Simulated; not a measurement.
Debugging a short molecular-dynamics run of CH₅NTe, SMILES NC[TeH] (Python API).

`ch5nte.xyz`
```text
8

N    -1.00456    1.22585   -1.20714
C     0.69806    0.58826    0.72243
Te   -0.90290   -2.38896    2.96381
H    -1.13533   -0.19162   -2.48288
H    -0.29725    2.78221   -2.29561
H     1.09111    2.27142    1.96264
H     2.55658   -0.04800   -0.13700
H    -0.83128   -4.34707    0.36830
```

The script, `run_md.py`:
```python
# -*- coding: utf-8 -*-
'''Molecular dynamics of one CH5NTe molecule.'''

import dft as az
import numpy as np

BASIS_SET = 'def2-SVP'
FUNCTIONAL = 'hf'
N_STEPS = 40
TEMPERATURE_K = 500

molecule = az.Crystal.molecule_from_extxyz('ch5nte.xyz')

setup = (
    molecule.calculation()
    .basis(gaussian=BASIS_SET)  # the orbital basis, by name
    .functional(FUNCTIONAL)
    .md('nvt_langevin', timestep=0.25, steps=N_STEPS, temperature=TEMPERATURE_K, initial_velocities='maxwell_boltzmann', seed=28, friction=0.05)
)
frames = []
done = setup.session().plan().execute(on_event=lambda e: frames.append(e['data']) if e['event'] == 'md_step' else None)
print('t (fs)   E_pot (eV)      E_kin (eV)   T (K)   d(0-3) (A)')
for f in frames[::1]:
    xyz = np.array(f['positions_ang'])
    print(f'{f["time_fs"]:6.2f} {f["lagrangian_ev"]:14.5f} {f["e_kin_ev"]:10.5f} {f["temperature_k"]:8.1f} {np.linalg.norm(xyz[0] - xyz[3]):9.4f}')
print('mean temperature', round(float(np.mean([f['temperature_k'] for f in frames])), 1), 'K')
```

```console
$ python run_md.py
t (fs)   E_pot (eV)      E_kin (eV)   T (K)   d(0-3) (A)
  0.00    -9820.67736    0.45241    437.5    1.9115
  0.25    -9820.69365    0.46302    447.8    1.9158
  0.50    -9820.75064    0.52016    503.0    1.9179
  0.75    -9820.84028    0.65536    633.8    1.9175
  1.00    -9820.96833    0.77964    753.9    1.9141
  1.25    -9821.14108    0.96979    937.8    1.9082
  1.50    -9821.36148    1.22417   1183.8    1.8996
  1.75    -9821.62594    1.53848   1487.8    1.8879
  2.00    -9821.92543    1.73635   1679.1    1.8747
  2.25    -9822.26320    1.99531   1929.5    1.8591
  2.50    -9822.64618    2.29469   2219.1    1.8408
  2.75    -9823.07052    2.47882   2397.1    1.8199
  3.00    -9823.53865    2.89431   2798.9    1.7963
  3.25    -9824.06124    3.32149   3212.0    1.7699
  3.50    -9824.64662    3.87959   3751.7    1.7410
  3.75    -9825.29759    4.33134   4188.6    1.7099
  4.00    -9826.01197    4.80608   4647.7    1.6761
  4.25    -9826.80040    5.56167   5378.4    1.6393
  4.50    -9827.66299    6.10863   5907.3    1.5998
  4.75    -9828.60015    6.82825   6603.2    1.5572
  5.00    -9829.62058    7.71342   7459.2    1.5108
  5.25    -9830.72119    8.55195   8270.1    1.4603
  5.50    -9831.89919    9.63363   9316.1    1.4061
  5.75    -9833.13209   10.33773   9997.0    1.3493
  6.00    -9834.39232   11.31160  10938.8    1.2902
  6.25    -9835.65031   12.24122  11837.8    1.2279
  6.50    -9836.84676   13.11621  12683.9    1.1624
  6.75    -9837.88921   13.90859  13450.2    1.0945
  7.00    -9838.63180   14.26989  13799.6    1.0256
  7.25    -9838.87846   14.16863  13701.7    0.9576
  7.50    -9838.41644   13.06363  12633.1    0.8928
  7.75    -9837.08078   11.53593  11155.7    0.8338
  8.00    -9834.87815    8.93820   8643.6    0.7853
  8.25    -9832.19179    6.13602   5933.8    0.7529
  8.50    -9829.73978    3.64307   3523.0    0.7400
  8.75    -9828.34970    2.16433   2093.0    0.7475
  9.00    -9828.52815    2.25726   2182.9    0.7740
  9.25    -9830.17546    3.81126   3685.7    0.8151
  9.50    -9832.71125    6.28524   6078.1    0.8664
  9.75    -9835.36700    8.78707   8497.5    0.9236
 10.00    -9837.51847   10.70426  10351.5    0.9836
mean temperature 5788.5 K
```

No error stopped it. What is wrong with the input all the same?

The fault: lengths in bohr are read as angstrom. The change:

```diff
--- before
+++ after
@@ -21,6 +21,6 @@
 done = setup.session().plan().execute(on_event=lambda e: frames.append(e['data']) if e['event'] == 'md_step' else None)
-print('t (fs)   E_pot (eV)      E_kin (eV)   T (K)   d(0-3) (A)')
+print('t (fs)   E_pot (eV)      E_kin (eV)   T (K)   d(0-1) (A)')
 for f in frames[::1]:
     xyz = np.array(f['positions_ang'])
-    print(f'{f["time_fs"]:6.2f} {f["lagrangian_ev"]:14.5f} {f["e_kin_ev"]:10.5f} {f["temperature_k"]:8.1f} {np.linalg.norm(xyz[0] - xyz[3]):9.4f}')
+    print(f'{f["time_fs"]:6.2f} {f["lagrangian_ev"]:14.5f} {f["e_kin_ev"]:10.5f} {f["temperature_k"]:8.1f} {np.linalg.norm(xyz[0] - xyz[1]):9.4f}')
 print('mean temperature', round(float(np.mean([f['temperature_k'] for f in frames])), 1), 'K')
--- ch5nte.xyz
+++ ch5nte.xyz
@@ -3,8 +3,8 @@
-N    -1.00456    1.22585   -1.20714
-C     0.69806    0.58826    0.72243
-Te   -0.90290   -2.38896    2.96381
-H    -1.13533   -0.19162   -2.48288
-H    -0.29725    2.78221   -2.29561
-H     1.09111    2.27142    1.96264
-H     2.55658   -0.04800   -0.13700
-H    -0.83128   -4.34707    0.36830
+N    -0.53160    0.64870   -0.63880
+C     0.36940    0.31130    0.38230
+Te   -0.47780   -1.26420    1.56840
+H    -0.60080   -0.10140   -1.31390
+H    -0.15730    1.47230   -1.21480
+H     0.57740    1.20200    1.03860
+H     1.35290   -0.02540   -0.07250
+H    -0.43990   -2.30040    0.19490
```

The mended script runs so:

Output of `python run_md.py`:
```text
t (fs)   E_pot (eV)      E_kin (eV)   T (K)   d(0-1) (A)
  0.00    -9853.42636    0.45241    437.5    1.4030
  0.25    -9853.44401    0.46261    447.4    1.4043
  0.50    -9853.46156    0.48032    464.5    1.4057
  0.75    -9853.47315    0.54873    530.6    1.4074
  1.00    -9853.48182    0.54349    525.6    1.4097
  1.25    -9853.48962    0.57189    553.0    1.4123
  1.50    -9853.49465    0.57702    558.0    1.4152
  1.75    -9853.49390    0.67052    648.4    1.4181
  2.00    -9853.48516    0.63997    618.9    1.4211
  2.25    -9853.47251    0.61264    592.4    1.4240
  2.50    -9853.45788    0.55205    533.9    1.4270
  2.75    -9853.44384    0.49333    477.1    1.4300
  3.00    -9853.43291    0.50456    487.9    1.4332
  3.25    -9853.42436    0.53068    513.2    1.4367
  3.50    -9853.41762    0.53054    513.1    1.4401
  3.75    -9853.41243    0.52248    505.3    1.4435
  4.00    -9853.41218    0.50493    488.3    1.4465
  4.25    -9853.41508    0.55802    539.6    1.4495
  4.50    -9853.42034    0.61948    599.1    1.4523
  4.75    -9853.42751    0.58578    566.5    1.4546
  5.00    -9853.43264    0.59579    576.2    1.4567
  5.25    -9853.43604    0.62269    602.2    1.4587
  5.50    -9853.43955    0.62772    607.0    1.4599
  5.75    -9853.44163    0.68419    661.6    1.4605
  6.00    -9853.44015    0.63455    613.6    1.4608
  6.25    -9853.43416    0.65620    634.6    1.4609
  6.50    -9853.42421    0.63930    618.2    1.4609
  6.75    -9853.41407    0.66840    646.4    1.4605
  7.00    -9853.40521    0.57120    552.4    1.4596
  7.25    -9853.39624    0.56617    547.5    1.4585
  7.50    -9853.38561    0.51249    495.6    1.4574
  7.75    -9853.37469    0.49070    474.5    1.4564
  8.00    -9853.36648    0.54595    528.0    1.4557
  8.25    -9853.36233    0.54942    531.3    1.4552
  8.50    -9853.36147    0.56694    548.3    1.4547
  8.75    -9853.36070    0.50805    491.3    1.4542
  9.00    -9853.36293    0.42333    409.4    1.4540
  9.25    -9853.37315    0.50084    484.3    1.4540
  9.50    -9853.39128    0.60304    583.2    1.4541
  9.75    -9853.41183    0.59968    579.9    1.4543
 10.00    -9853.43043    0.63403    613.1    1.4542
mean temperature 546.3 K
```

Caveats:
- Total energies depend on the basis set; only differences at equal settings carry meaning.
- The trajectory is only some femtoseconds long, so its temperature is not equilibrated; where the script doesn't relax first, it starts from a rough generated geometry.
- def2 sets replace the cores of elements past krypton by effective core potentials.
- The printed temperature counts all 3N degrees of freedom under Langevin dynamics, so the first row lies under the target.
- Hardware and time: 110 s on 1 thread of Arm Neoverse N1 (shared host), peak memory 0.22 GiB.
